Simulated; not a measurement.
# KSr: one candidate structure

Aim: relax KSr from this start, wurtzite type (P6_3mc, No. 186), and see where it ends.

Program: an electronic-structure code. Level of theory: DFT PBE, scalar-relativistic, plane waves, PAW. These are calculated values, not measurements.

## Step 1: Starting point

It takes space group P6_3mc (No. 186, hexagonal). Conventional cell: a = 4.789 Å, b = 4.789 Å, c = 7.669 Å, α = 90.00°, β = 90.00°, γ = 120.00°. K (site symmetry 3m) is surrounded by 4 Sr at 2.91 to 2.93 Å. Around Sr (site symmetry 3m) lie 4 K at 2.91 to 2.93 Å.

Coordinates:

```
CELL_PARAMETERS angstrom
4.78861 0.00000 0.00000
-2.39430 4.14706 0.00000
0.00000 0.00000 7.66879
ATOMIC_POSITIONS crystal
K 0.33333 0.66667 0.00000
K 0.66667 0.33333 0.50000
Sr 0.33333 0.66667 0.38210
Sr 0.66667 0.33333 0.88210
```

## Step 2: Quick check of gap, pressure and forces

The input, input.yaml:

```yaml
crystal:
  lattice:
    - [4.7886092938, 0.0, 0.0]
    - [-2.3943046468, 4.1470572972, 0.0]
    - [0.0, 0.0, 7.6687926476]
  atoms:
    - { symbol: K, position: [0.3333333333, 0.6666666667, 0.0] }
    - { symbol: K, position: [0.6666666667, 0.3333333333, 0.5] }
    - { symbol: Sr, position: [0.3333333333, 0.6666666667, 0.3821] }
    - { symbol: Sr, position: [0.6666666667, 0.3333333333, 0.8821] }
basis:
  ecutwfc: 420
kpoints:
  mp_grid: { grid: [6, 6, 4] }
hamiltonian:
  xc: pbe
scf:
  occupations: { method: gaussian, width: 0.1 }
  lower_state_search: "off"
output:
  forces: true
  stress: true
  eigenvalues: true
```

On the command line:

```sh
> dft run input.yaml --threads 1 --pin off --max-ram 2560MiB --backend cpu --events-out ev --progress --plain --runs-dir out
```

The log of the run, cut to the lines that bear on the results:

```text
[...]
SCF converged after 7 iterations
Free energy (F): -10158.020483 eV
[...]
E sigma→0 (E₀):  -10158.010971 eV
Entropy (-TS):   -0.019023 eV (-4.756 meV/atom)
Fermi energy:    6.541600 eV
[...]
--- Forces (eV/Å), atoms counted from 1 ---
  atom   1  K     -0.00000000     0.00000000     0.21758698
  atom   2  K      0.00000000    -0.00000000     0.21758698
  atom   3  Sr     0.00000000    -0.00000000    -0.21759042
  atom   4  Sr    -0.00000000     0.00000000    -0.21759042
[...]
--- Stress (GPa, compression-positive) ---
        6.646242       0.000000       0.000000
        0.000000       6.646242       0.000000
        0.000000       0.000000       6.196145
  P = ⅓ Tr σ = 6.4962 GPa (64.962 kbar)
--- Band table (eV; the first three rows and the last of 21) ---
  k-point 0: bands = ["-30.5588", "-30.5442", "-26.1322", "-26.1078", "-12.7331", "-12.7331", "-12.6827", "-12.6827", "-12.6599", "-12.6070", "-9.6477", "-9.6477", "-9.6023", "-9.5835", "-9.5835", "-9.5776", "3.4641", "5.9187", "6.3732", "7.1615", "7.1615", "8.2220", "8.3425"]
[...]
```

It took 5.8 s on 1 thread of Arm Neoverse V1, shared host; peak memory 0.35 GiB.

From the probe: pressure 6.5 GPa, largest force 0.22 eV/Å, gap on this mesh none (metal). Stress or forces are large, so a loose relaxation on a coarse mesh comes first.

## Step 3: Rough relaxation on the coarse mesh

Edit input.yaml of step 2 so:

```diff
@@ -13,3 +13,3 @@
 kpoints:
-  mp_grid: { grid: [6, 6, 4] }
+  mp_grid: { grid: [6, 6, 2] }
 hamiltonian:
@@ -23 +23,6 @@
   eigenvalues: true
+relax:
+  adjacent_minimum: "off"
+  f_tol: 0.04
+  max_steps: 70
+  cell: { stress_tol: 0.4 }
```

On the command line:

```sh
> dft run input.yaml --threads 1 --pin off --max-ram 2560MiB --backend cpu --events-out ev --progress --plain --runs-dir out
```

The log of the run:

```text
Warning: RAYON_NUM_THREADS=1 ignored (pool sized by the plan → 1); use --threads N
Engine: dft, aarch64-unknown-linux-gnu
Pseudopotentials: kind: paw
Pseudopotential: K, paw, valence charge 9, recommended cutoff 420 eV (normal), K.paw
Pseudopotential: Sr, paw, valence charge 10, recommended cutoff 420 eV (normal), Sr.paw
Functional definition: PBE
  parameter kappa = 0.804
  parameter beta = 0.06672455060314922
  exchange = pbe_x(kappa = kappa, mu = beta*pi^2/3)
  correlation = pbe_c(beta = beta)
Crystal: 4 atoms, lattice volume = 152.292 Å³
Basis set: ecut = 420 eV, 2929 PW (Γ), exchange–correlation on 72×72×108 points (8 copies of the dense FFT grid, shifted against one another)
Bands: 23, of which v1, the nominal top of the filled ones, is band 19 counted from 1 (18 counted from 0)
Symmetry: 12 space group operations
Space group: P63mc (ITA 186), of the structure as read, at distance tolerance 5.3e-5 Å
k-points: 14 of 72
Non-local potential: K, projectors of the file, l = 0: 3, l = 1: 2, l = 2: 2
Non-local potential: Sr, projectors of the file, l = 0: 3, l = 1: 2, l = 2: 2
PAW form: soft (Blöchl's): semilocal exchange-correlation on the pseudo side does not see the compensation charge
PAW one-centre angular grid: K, 110 points (default); XC on 64 Gauss nodes
PAW one-centre angular grid: Sr, 110 points (default); XC on 64 Gauss nodes
Initial density: superposition of atomic densities (neutral atoms: chi_scale 0, normalization atom), corrected by the library's trained network
Initial wavefunctions: pseudopotential atomic-orbital guess
Functional: x = pbe(κ = 0.804, μ = 0.2195149727645171), c = pbe(β = 0.06672455060314922)
SCF iter   1: F=—  HF=-10158.006348 eV  |F-HF|=—  |Δ(HF+E_count)|=         —  Δρ=4.26e-3  dr2=5.36e-2  ethr=1.77e-3  ⟨swp⟩=11.1  Hψ=2181  notcnv=0
preconditioner: auto → Resta (q_TF=auto, 2.165 Å⁻¹)  ε∞=17.2  [insulator: Δε(μ)=0.177 eV  Ē_g=1.829 eV  σ=0.100 eV  W_gap=0.78  n_scr=22 (ndim 8)  ℏωp=7.4 eV  f_vac=0.000  D(μ)=3.85/eV (n_scr^D=22)  ε∞_Penn≈17.2]
SCF iter   2: F=—  HF=-10157.996278 eV  |F-HF|=—  |Δ(HF+E_count)|=   1.01e-2  Δρ=2.55e-3  dr2=2.13e-2  ethr=1.41e-4  ⟨swp⟩=2.2  Hψ=544  notcnv=0
SCF iter   3: F=—  HF=-10157.991310 eV  |F-HF|=—  |Δ(HF+E_count)|=   4.97e-3  Δρ=6.45e-4  dr2=1.20e-3  ethr=5.60e-5  ⟨swp⟩=2.4  Hψ=513  notcnv=0
SCF iter   4: F=—  HF=-10157.991203 eV  |F-HF|=—  |Δ(HF+E_count)|=   1.07e-4  Δρ=1.28e-4  dr2=2.98e-5  ethr=3.15e-6  ⟨swp⟩=3.0  Hψ=557  notcnv=0
SCF iter   5: F=—  HF=-10157.991165 eV  |F-HF|=—  |Δ(HF+E_count)|=   3.74e-5  Δρ=3.49e-5  dr2=2.54e-6  ethr=7.83e-8  ⟨swp⟩=2.9  Hψ=573  notcnv=0
SCF iter   6: F=—  HF=-10157.991166 eV  |F-HF|=—  |Δ(HF+E_count)|=   6.14e-7  Δρ=8.11e-6  dr2=1.46e-7  ethr=6.68e-9  ⟨swp⟩=2.0  Hψ=363  notcnv=0
SCF iter   7: F=-10157.991166 eV  HF=-10157.991166 eV  |F-HF|=1.12e-9  |Δ(HF+E_count)|=   3.47e-8  Δρ=2.52e-6  dr2=9.65e-9  ethr=2.63e-10  ⟨swp⟩=9.0  Hψ=1666  notcnv=0
SCF 1 converged in 7 iterations: F = -10157.991166 eV  dr2 = 9.65e-9
relax step   1: F+E_penalty+E_count = -10157.99116613 eV  Δ(F+E_penalty+E_count) = +0.000e0 eV  max|allowed force component| = 2.645e-1 eV/Å  Δτ_max = 0.0000 Å  P = +6.596 GPa  Ω = 152.292 Å³  (7 SCF iters, dr2 threshold 1.00e-7 eV, accepted)
[... from here on, the SCF cycles and remarks between the steps are left out ...]
relax step   2: F+E_penalty+E_count = -10158.74876951 eV  Δ(F+E_penalty+E_count) = -7.576e-1 eV  max|allowed force component| = 6.569e-2 eV/Å  Δτ_max = 0.0365 Å  P = +4.524 GPa  Ω = 173.891 Å³  energy of the carried Pulay correction = -4.320e-4 eV  (6 SCF iters, dr2 threshold 4.00e-7 eV, accepted)
relax step   3: F+E_penalty+E_count = -10159.28251354 eV  Δ(F+E_penalty+E_count) = -5.337e-1 eV  max|allowed force component| = 8.083e-2 eV/Å  Δτ_max = 0.0019 Å  P = +3.547 GPa  Ω = 194.966 Å³  energy of the carried Pulay correction = -8.021e-4 eV  (7 SCF iters, dr2 threshold 4.00e-7 eV, accepted)
relax step   4: F+E_penalty+E_count = -10159.74399285 eV  Δ(F+E_penalty+E_count) = -4.615e-1 eV  max|allowed force component| = 1.815e-4 eV/Å  Δτ_max = 0.0236 Å  P = +2.672 GPa  Ω = 218.425 Å³  energy of the carried Pulay correction = -1.166e-3 eV  (6 SCF iters, dr2 threshold 4.00e-7 eV, accepted)
relax step   5: F+E_penalty+E_count = -10160.07858666 eV  Δ(F+E_penalty+E_count) = -3.346e-1 eV  max|allowed force component| = 7.188e-2 eV/Å  Δτ_max = 0.0061 Å  P = +2.021 GPa  Ω = 240.805 Å³  energy of the carried Pulay correction = -1.473e-3 eV  (7 SCF iters, dr2 threshold 4.00e-7 eV, accepted)
relax step   6: F+E_penalty+E_count = -10160.37498722 eV  Δ(F+E_penalty+E_count) = -2.964e-1 eV  max|allowed force component| = 5.623e-2 eV/Å  Δτ_max = 0.0392 Å  P = +1.275 GPa  Ω = 269.461 Å³  energy of the carried Pulay correction = -1.821e-3 eV  (7 SCF iters, dr2 threshold 4.00e-7 eV, accepted)
relax step   7: F+E_penalty+E_count = -10160.52461661 eV  Δ(F+E_penalty+E_count) = -1.496e-1 eV  max|allowed force component| = 7.455e-2 eV/Å  Δτ_max = 0.0175 Å  P = +0.748 GPa  Ω = 290.885 Å³  energy of the carried Pulay correction = -2.053e-3 eV  (7 SCF iters, dr2 threshold 4.00e-7 eV, accepted)
relax step   8: F+E_penalty+E_count = -10160.60083267 eV  Δ(F+E_penalty+E_count) = -7.622e-2 eV  max|allowed force component| = 1.725e-2 eV/Å  Δτ_max = 0.0446 Å  P = +0.036 GPa  Ω = 315.230 Å³  energy of the carried Pulay correction = -2.292e-3 eV  (7 SCF iters, dr2 threshold 4.00e-7 eV, accepted)
relax step   9: F+E_penalty+E_count = -10160.62072125 eV  Δ(F+E_penalty+E_count) = -1.989e-2 eV  max|allowed force component| = 6.889e-2 eV/Å  Δτ_max = 0.0296 Å  P = -0.362 GPa  Ω = 321.237 Å³  energy of the carried Pulay correction = -2.348e-3 eV  (7 SCF iters, dr2 threshold 4.00e-7 eV, accepted)
relax step  10: F+E_penalty+E_count = -10160.66929672 eV  Δ(F+E_penalty+E_count) = -4.858e-2 eV  max|allowed force component| = 2.109e-2 eV/Å  Δτ_max = 0.0721 Å  P = -0.700 GPa  Ω = 314.889 Å³  energy of the carried Pulay correction = -2.289e-3 eV  (7 SCF iters, dr2 threshold 2.97e-7 eV, accepted)
relax step  11: F+E_penalty+E_count = -10160.77647062 eV  Δ(F+E_penalty+E_count) = -1.072e-1 eV  max|allowed force component| = 1.822e-2 eV/Å  Δτ_max = 0.0475 Å  P = -0.644 GPa  Ω = 294.245 Å³  energy of the carried Pulay correction = -2.087e-3 eV  (6 SCF iters, dr2 threshold 4.00e-7 eV, accepted)
relax step  12: F+E_penalty+E_count = -10160.90297928 eV  Δ(F+E_penalty+E_count) = -1.265e-1 eV  max|allowed force component| = 9.950e-3 eV/Å  Δτ_max = 0.0478 Å  P = -0.727 GPa  Ω = 274.732 Å³  energy of the carried Pulay correction = -1.880e-3 eV  (6 SCF iters, dr2 threshold 4.00e-7 eV, accepted)
relax step  13: F+E_penalty+E_count = -10161.06129187 eV  Δ(F+E_penalty+E_count) = -1.583e-1 eV  max|allowed force component| = 6.132e-3 eV/Å  Δτ_max = 0.0377 Å  P = -0.799 GPa  Ω = 255.020 Å³  energy of the carried Pulay correction = -1.651e-3 eV  (6 SCF iters, dr2 threshold 4.00e-7 eV, accepted)
relax step  14: F+E_penalty+E_count = -10161.21928062 eV  Δ(F+E_penalty+E_count) = -1.580e-1 eV  max|allowed force component| = 2.347e-2 eV/Å  Δτ_max = 0.0408 Å  P = -0.849 GPa  Ω = 235.663 Å³  energy of the carried Pulay correction = -1.405e-3 eV  (6 SCF iters, dr2 threshold 4.00e-7 eV, accepted)
relax step  15: F+E_penalty+E_count = -10161.33846590 eV  Δ(F+E_penalty+E_count) = -1.192e-1 eV  max|allowed force component| = 1.333e-1 eV/Å  Δτ_max = 0.0078 Å  P = -0.226 GPa  Ω = 214.249 Å³  energy of the carried Pulay correction = -1.104e-3 eV  (6 SCF iters, dr2 threshold 4.00e-7 eV, accepted)
relax step  16: F+E_penalty+E_count = -10161.30396839 eV  Δ(F+E_penalty+E_count) = +3.450e-2 eV  max|allowed force component| = 5.518e-1 eV/Å  Δτ_max = 0.0887 Å  P = +0.062 GPa  Ω = 196.219 Å³  energy of the carried Pulay correction = -8.228e-4 eV  (6 SCF iters, dr2 threshold 4.00e-7 eV, rejected (line search))
relax step  17: F+E_penalty+E_count = -10161.37740372 eV  Δ(F+E_penalty+E_count) = -3.894e-2 eV  max|allowed force component| = 7.326e-2 eV/Å  Δτ_max = 0.0209 Å  P = -0.029 GPa  Ω = 205.250 Å³  energy of the carried Pulay correction = -9.672e-4 eV  (8 SCF iters, accepted)
relax step  18: F+E_penalty+E_count = -10161.38260451 eV  Δ(F+E_penalty+E_count) = -5.201e-3 eV  max|allowed force component| = 2.505e-3 eV/Å  Δτ_max = 0.0197 Å  P = -0.238 GPa  Ω = 199.219 Å³  energy of the carried Pulay correction = -8.715e-4 eV  (6 SCF iters, dr2 threshold 3.35e-7 eV, accepted)
relax step  19: F+E_penalty+E_count = -10161.38625046 eV  Δ(F+E_penalty+E_count) = -3.646e-3 eV  max|allowed force component| = 1.773e-2 eV/Å  Δτ_max = 0.0027 Å  P = +0.120 GPa  Ω = 199.430 Å³  energy of the carried Pulay correction = -8.749e-4 eV  (5 SCF iters, dr2 threshold 4.00e-7 eV, accepted)
relax step  20: F+E_penalty+E_count = -10162.08958885 eV  Δ(F+E_penalty+E_count) = -7.033e-1 eV  max|allowed force component| = 9.638e-2 eV/Å  Δτ_max = 0.0000 Å  P = +2.912 GPa  Ω = 199.430 Å³  stress off target by 8.09e0 GPa  SCF on the basis re-selected at this cell (its energy is not comparable with the rows above)  (8 SCF iters)
relax step  21: F+E_penalty+E_count = -10162.38378550 eV  Δ(F+E_penalty+E_count) = -2.942e-1 eV  max|allowed force component| = 7.238e-2 eV/Å  Δτ_max = 0.0054 Å  P = +2.530 GPa  Ω = 203.567 Å³  energy of the carried Pulay correction = -6.968e-5 eV  (6 SCF iters, dr2 threshold 4.00e-7 eV, accepted)
relax step  22: F+E_penalty+E_count = -10162.63673941 eV  Δ(F+E_penalty+E_count) = -2.530e-1 eV  max|allowed force component| = 1.969e-2 eV/Å  Δτ_max = 0.0027 Å  P = +2.064 GPa  Ω = 210.268 Å³  energy of the carried Pulay correction = -1.884e-4 eV  (6 SCF iters, dr2 threshold 4.00e-7 eV, accepted)
relax step  23: F+E_penalty+E_count = -10162.85019606 eV  Δ(F+E_penalty+E_count) = -2.135e-1 eV  max|allowed force component| = 3.016e-2 eV/Å  Δτ_max = 0.0048 Å  P = +1.660 GPa  Ω = 216.314 Å³  energy of the carried Pulay correction = -3.122e-4 eV  (6 SCF iters, dr2 threshold 4.00e-7 eV, accepted)
relax step  24: F+E_penalty+E_count = -10163.00895777 eV  Δ(F+E_penalty+E_count) = -1.588e-1 eV  max|allowed force component| = 1.109e-2 eV/Å  Δτ_max = 0.0039 Å  P = +1.801 GPa  Ω = 211.246 Å³  energy of the carried Pulay correction = -2.296e-4 eV  (6 SCF iters, dr2 threshold 4.00e-7 eV, accepted)
relax step  25: F+E_penalty+E_count = -10163.15676390 eV  Δ(F+E_penalty+E_count) = -1.478e-1 eV  max|allowed force component| = 4.353e-2 eV/Å  Δτ_max = 0.0065 Å  P = +1.254 GPa  Ω = 221.326 Å³  energy of the carried Pulay correction = -4.409e-4 eV  (6 SCF iters, dr2 threshold 4.00e-7 eV, accepted)
relax step  26: F+E_penalty+E_count = -10163.27017375 eV  Δ(F+E_penalty+E_count) = -1.134e-1 eV  max|allowed force component| = 2.572e-2 eV/Å  Δτ_max = 0.0026 Å  P = +0.914 GPa  Ω = 228.371 Å³  energy of the carried Pulay correction = -6.199e-4 eV  (5 SCF iters, dr2 threshold 4.00e-7 eV, accepted)
relax step  27: F+E_penalty+E_count = -10163.35236130 eV  Δ(F+E_penalty+E_count) = -8.219e-2 eV  max|allowed force component| = 1.590e-2 eV/Å  Δτ_max = 0.0009 Å  P = +0.631 GPa  Ω = 234.662 Å³  energy of the carried Pulay correction = -8.016e-4 eV  (5 SCF iters, dr2 threshold 4.00e-7 eV, accepted)
relax step  28: F+E_penalty+E_count = -10163.40614809 eV  Δ(F+E_penalty+E_count) = -5.379e-2 eV  max|allowed force component| = 7.478e-3 eV/Å  Δτ_max = 0.0007 Å  P = +0.372 GPa  Ω = 241.000 Å³  energy of the carried Pulay correction = -9.894e-4 eV  (5 SCF iters, dr2 threshold 4.00e-7 eV, accepted)
relax step  29: F+E_penalty+E_count = -10163.43456610 eV  Δ(F+E_penalty+E_count) = -2.842e-2 eV  max|allowed force component| = 1.679e-3 eV/Å  Δτ_max = 0.0001 Å  P = +0.123 GPa  Ω = 247.336 Å³  energy of the carried Pulay correction = -1.170e-3 eV  (6 SCF iters, dr2 threshold 4.00e-7 eV, accepted)
relax step  30: F+E_penalty+E_count = -10163.43996223 eV  Δ(F+E_penalty+E_count) = -5.396e-3 eV  max|allowed force component| = 6.755e-3 eV/Å  Δτ_max = 0.0024 Å  P = -0.029 GPa  Ω = 250.924 Å³  energy of the carried Pulay correction = -1.270e-3 eV  (5 SCF iters, dr2 threshold 4.00e-7 eV, accepted)
relax step  31: F+E_penalty+E_count = -10163.47613699 eV  Δ(F+E_penalty+E_count) = -3.617e-2 eV  max|allowed force component| = 7.899e-3 eV/Å  Δτ_max = 0.0000 Å  P = +0.163 GPa  Ω = 250.924 Å³  stress off target by 5.09e-1 GPa  SCF on the basis re-selected at this cell (its energy is not comparable with the rows above)  (6 SCF iters)
relax step  32: F+E_penalty+E_count = -10163.48653438 eV  Δ(F+E_penalty+E_count) = -1.040e-2 eV  max|allowed force component| = 4.951e-4 eV/Å  Δτ_max = 0.0017 Å  P = +0.053 GPa  Ω = 255.602 Å³  energy of the carried Pulay correction = -3.474e-5 eV  (4 SCF iters, dr2 threshold 4.00e-7 eV, accepted)
relax step  33: F+E_penalty+E_count = -10163.48754120 eV  Δ(F+E_penalty+E_count) = -1.007e-3 eV  max|allowed force component| = 5.442e-3 eV/Å  Δτ_max = 0.0016 Å  P = +0.003 GPa  Ω = 257.707 Å³  energy of the carried Pulay correction = -5.180e-5 eV  (6 SCF iters, accepted)
relax step  34: F+E_penalty+E_count = -10163.48759291 eV  Δ(F+E_penalty+E_count) = -5.171e-5 eV  max|allowed force component| = 5.441e-3 eV/Å  Δτ_max = 0.0000 Å  P = +0.003 GPa  Ω = 257.707 Å³  stress off target by 3.83e-3 GPa  SCF on the basis re-selected at this cell (its energy is not comparable with the rows above)  (3 SCF iters)
basis re-selected at this cell: Δ(F+E_penalty+E_count) = -5.171e-5 eV, ΔP = -0.000 GPa vs the last step (what re-selecting the basis moved, of the pressure what is left beyond the Pulay correction that the steps carried, after the strain that the cell walked since its last selection, with what the two solves' SCF thresholds leave and, on support functions, any second-order correction that the steps lacked; it is no measure of the basis error at this ecutwfc). This SCF's stress stands 3.83e-3 GPa from its target on what of the cell is left free (relax.cell.stress_tol is 4.00e-1 GPa) and its largest allowed force component is 5.44e-3 eV/Å (relax.f_tol is 4.00e-2 eV/Å): within both
SCF converged after 3 iterations
Free energy (F): -10163.487593 eV
Harris-Foulkes:  -10163.487593 eV  (|F-HF|=6.08e-9)
Internal energy: -10163.469883 eV  (E = F + TS)
E sigma→0 (E₀):  -10163.478738 eV
Entropy (-TS):   -0.017710 eV (-4.428 meV/atom)
Fermi energy:    3.229645 eV
--- Per-component energies (eV) ---
  E_band       = -575.180253
  E_kinetic    = 985.610310
  E_local      = -3109.625070  (includes V_loc(G=0)·N_el)
  E_nonlocal   = 432.131583
  E_hartree    = 949.802528
  E_xc         = -609.180055
  E_vxc        = -643.502963  (∫ρ·V_xc dr)
  E_paw        = -6953.233328  (= ΣΔE_a)
  E_vpaw       = -139.399197  (= ΣTr[D̂ρ^β])
  E_aug_tail   = -0.000009  (compensation charges beyond the density's cutoff)
  E_ewald      = -1858.975841
  E_smearing   = -0.017710  (= −TS)
  E_closure    = 0.000000  (closes the sum)
  Σ components = -10163.487593   (vs F -10163.487593, Δ=0.00e0)
--- Forces (eV/Å), atoms counted from 1 ---
  atom   1  K     -0.00000000    -0.00000000    -0.00544084
  atom   2  K      0.00000000     0.00000000    -0.00544084
  atom   3  Sr     0.00000000    -0.00000000     0.00544016
  atom   4  Sr    -0.00000000     0.00000000     0.00544016
  max |Σ_I F_I| component: 1.36e-6 eV/Å
--- Stress (GPa, compression-positive) ---
        0.003833       0.000000       0.000000
        0.000000       0.003833       0.000000
        0.000000       0.000000       0.001969
  P = ⅓ Tr σ = 0.0032 GPa (0.032 kbar)
--- Band table (eV; the first three rows and the last of 14) ---
  k-point 0: bands = ["-33.8862", "-33.8862", "-28.7641", "-28.7641", "-15.8862", "-15.8858", "-15.7666", "-15.7666", "-15.7666", "-15.7666", "-12.2407", "-12.2394", "-12.2043", "-12.2043", "-12.2043", "-12.2043", "0.1466", "0.4407", "1.4624", "2.4699", "3.0326", "4.0197", "5.2548"]
  k-point 1: bands = ["-33.8862", "-33.8862", "-28.7641", "-28.7641", "-15.8860", "-15.8860", "-15.7666", "-15.7666", "-15.7666", "-15.7666", "-12.2401", "-12.2401", "-12.2043", "-12.2043", "-12.2043", "-12.2043", "0.2681", "0.2681", "1.8737", "1.8737", "3.6347", "3.6347", "5.3039"]
  k-point 2: bands = ["-33.8842", "-33.8842", "-28.7619", "-28.7619", "-15.8817", "-15.8813", "-15.8008", "-15.8008", "-15.7748", "-15.7748", "-12.2364", "-12.2362", "-12.2356", "-12.2347", "-12.2117", "-12.2116", "0.5229", "0.8188", "1.7639", "2.8494", "3.1284", "4.2097", "4.8826"]
  k-point 13: bands = ["-33.8770", "-33.8770", "-28.7543", "-28.7543", "-15.8657", "-15.8657", "-15.8611", "-15.8611", "-15.8609", "-15.8609", "-12.2918", "-12.2918", "-12.2914", "-12.2914", "-12.2188", "-12.2188", "3.4932", "3.4932", "3.4978", "3.4978", "3.9362", "3.9362", "4.1158"]
--- Relaxed structure (31 steps of the walk, 30 accepted, 3 SCFs on fresh bases) ---
  F+E_penalty+E_count = -10163.48759291 eV   max|allowed force component| = 5.441e-3 eV/Å   (the final SCF, on the basis selected at the relaxed cell)
  cell:  # Å, volume = 257.7065 Å³
    - [4.295112456456228, -5.178513984476314e-11, 8.863614606776199e-17]
    - [-2.147556228183267, 3.71967649942797, -4.4318073032955525e-17]
    - [1.4194773128776875e-16, -2.82103738111843e-32, 16.130419811021024]
  atoms:
    - { symbol: K, position: [0.33333333333333337, 0.6666666666666666, 0.05990129984562059] }
    - { symbol: K, position: [0.6666666666666667, 0.3333333333333333, 0.5599012998456203] }
    - { symbol: Sr, position: [0.33333333333333337, 0.6666666666666666, 0.32219870015437935] }
    - { symbol: Sr, position: [0.6666666666666667, 0.3333333333333333, 0.8221987001543796] }
```

Wall time 2.9 min (1 thread of Arm Neoverse V1, shared host); peak memory 0.4 GiB.

The steps of the relaxation:

| step | E - E(step 1) (eV/cell) | largest force component (eV/Å) | pressure (GPa) | volume (Å³) |
| --- | --- | --- | --- | --- |
| 1 | 0.0000 | 0.2645 | 6.60 | 152.29 |
| 2 | -0.7576 | 0.0657 | 4.52 | 173.89 |
| 3 | -1.2913 | 0.0808 | 3.55 | 194.97 |
| 4 | -1.7528 | 0.0002 | 2.67 | 218.42 |
| 5 | -2.0874 | 0.0719 | 2.02 | 240.80 |
| 6 | -2.3838 | 0.0562 | 1.28 | 269.46 |
| 7 | -2.5335 | 0.0745 | 0.75 | 290.89 |
| 8 | -2.6097 | 0.0172 | 0.04 | 315.23 |
| 9 | -2.6296 | 0.0689 | -0.36 | 321.24 |
| 10 | -2.6781 | 0.0211 | -0.70 | 314.89 |
| 11 | -2.7853 | 0.0182 | -0.64 | 294.25 |
| 12 | -2.9118 | 0.0100 | -0.73 | 274.73 |
| 13 | -3.0701 | 0.0061 | -0.80 | 255.02 |
| 14 | -3.2281 | 0.0235 | -0.85 | 235.66 |
| 15 | -3.3473 | 0.1333 | -0.23 | 214.25 |
| 16 | -3.3128 | 0.5518 | 0.06 | 196.22 |
| 17 | -3.3862 | 0.0733 | -0.03 | 205.25 |
| 18 | -3.3914 | 0.0025 | -0.24 | 199.22 |
| 19 | -3.3951 | 0.0177 | 0.12 | 199.43 |
| 20 | -4.0984 | 0.0964 | 2.91 | 199.43 |
| 21 | -4.3926 | 0.0724 | 2.53 | 203.57 |
| 22 | -4.6456 | 0.0197 | 2.06 | 210.27 |
| 23 | -4.8590 | 0.0302 | 1.66 | 216.31 |
| 24 | -5.0178 | 0.0111 | 1.80 | 211.25 |
| 25 | -5.1656 | 0.0435 | 1.25 | 221.33 |
| 26 | -5.2790 | 0.0257 | 0.91 | 228.37 |
| 27 | -5.3612 | 0.0159 | 0.63 | 234.66 |
| 28 | -5.4150 | 0.0075 | 0.37 | 241.00 |
| 29 | -5.4434 | 0.0017 | 0.12 | 247.34 |
| 30 | -5.4488 | 0.0068 | -0.03 | 250.92 |
| 31 | -5.4850 | 0.0079 | 0.16 | 250.92 |
| 32 | -5.4954 | 0.0005 | 0.05 | 255.60 |
| 33 | -5.4964 | 0.0054 | 0.00 | 257.71 |
| 34 | -5.4964 | 0.0054 | 0.00 | 257.71 |

Step 1 is the start. Steps 20, 31, 34 each repeat the geometry before them on a plane-wave basis chosen anew, so the energy can jump there without any move. Step 16 was tried and not accepted.

|  | before | after | change |
| --- | --- | --- | --- |
| a (Å) | 4.789 | 4.295 | -10.3 % |
| b (Å) | 4.789 | 4.295 | -10.3 % |
| c (Å) | 7.669 | 16.130 | +110.3 % |
| volume (Å³/atom) | 38.07 | 64.43 | +69.2 % |
| shortest distance (Å) | 2.909 | 4.231 | +45.5 % |
| space group (0.01 Å) | P6_3mc | P6_3mc | same |

The run keeps the 12 symmetry operations of the start, so it could not have lowered the symmetry.

[end of part 1 of 2]
